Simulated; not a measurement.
# Ti3C2: the cost of one run

Computed with an electronic-structure code (DFT PBE, scalar-relativistic, plane waves, PAW, unless a step names another level, unless a step's input says otherwise).

1 further run of the same task is left out (it didn't finish).

## 1. The structure to begin with

Symmetry: R-3m, No. 166, trigonal system. Conventional cell: a = 3.073 Å, b = 3.073 Å, c = 22.789 Å, α = 90.00°, β = 90.00°, γ = 120.00°. Ti (site symmetry 3m) is surrounded by 3 C at 2.07 Å. Ti (site symmetry -3m) has 6 C at 2.20 Å as nearest neighbours. C (site symmetry 3m) is surrounded by 6 Ti at 2.07 to 2.20 Å.

Coordinates:

```
Ti C
1.0
     1.53641    0.88704    7.59649
    -1.53641    0.88704    7.59649
     0.00000   -1.77409    7.59649
Ti C
3 2
Direct
  0.43670 0.43670 0.43670
  0.56330 0.56330 0.56330
  0.00000 0.00000 0.00000
  0.72364 0.72364 0.72364
  0.27636 0.27636 0.27636
```

It is the end of an earlier relaxation with the same method, from a database cell with other species swapped in; it needn't be the stable form of this composition. At a tolerance of 0.05 Å it has space group R-3m (No. 166); it has 12.42 Å³/atom, an uncorrected energy of -0.70 eV/atom over the elements.

## 2. Electronic structure at the relaxed geometry

Input file input.yaml:

```yaml
crystal:
  lattice:
    - [1.5364053978, 0.88704407, 7.596485092]
    - [-1.5364053978, 0.88704407, 7.596485092]
    - [0.0, -1.77408814, 7.596485092]
  atoms:
    - { symbol: Ti, position: [0.436702748, 0.436702748, 0.436702748] }
    - { symbol: Ti, position: [0.563297252, 0.563297252, 0.563297252] }
    - { symbol: Ti, position: [0.0, 0.0, 0.0] }
    - { symbol: C, position: [0.7236398787, 0.7236398787, 0.7236398787] }
    - { symbol: C, position: [0.2763601213, 0.2763601213, 0.2763601213] }
basis:
  ecutwfc: 420
kpoints:
  mp_grid: { grid: [12, 12, 12] }
  band_path:
    path:
      - [[0.0, 0.0, 0.0], [0.5, 0.5, 0.5], [0.82424313, 0.17575687, 0.5]]
      - [[0.5, -0.17575687, 0.17575687], [0.5, 0.0, 0.0], [0.0, 0.0, 0.0], [0.33787844, -0.33787844, 0.0]]
      - [[0.66212156, 0.0, 0.33787844], [0.5, 0.0, 0.5], [0.0, 0.0, 0.0]]
    npoints: 14
hamiltonian:
  xc: pbe
scf:
  occupations: { method: gaussian, width: 0.1 }
  n_extra_bands: 12
output:
  forces: true
  stress: true
  eigenvalues: true
  populations: true
  dos: { projected: true, de: 0.02, nscf_kmesh: { grid: [15, 15, 15] } }
  bader: true
  write_density: true
  write_potential: true
  elf: true
  volumetric_format: npy
```

Command:

```sh
$ dft run input.yaml --threads 1 --pin off --max-ram 2560MiB --backend cpu --events-out ev --progress --plain --runs-dir out
```

**Question.** How long does this run take on 1 thread of Intel Xeon Platinum 8259CL at 2.50GHz (Skylake/Cascade Lake), shared host, and how much memory does it need?

About 1.9 min, with a peak of 0.75 GiB.
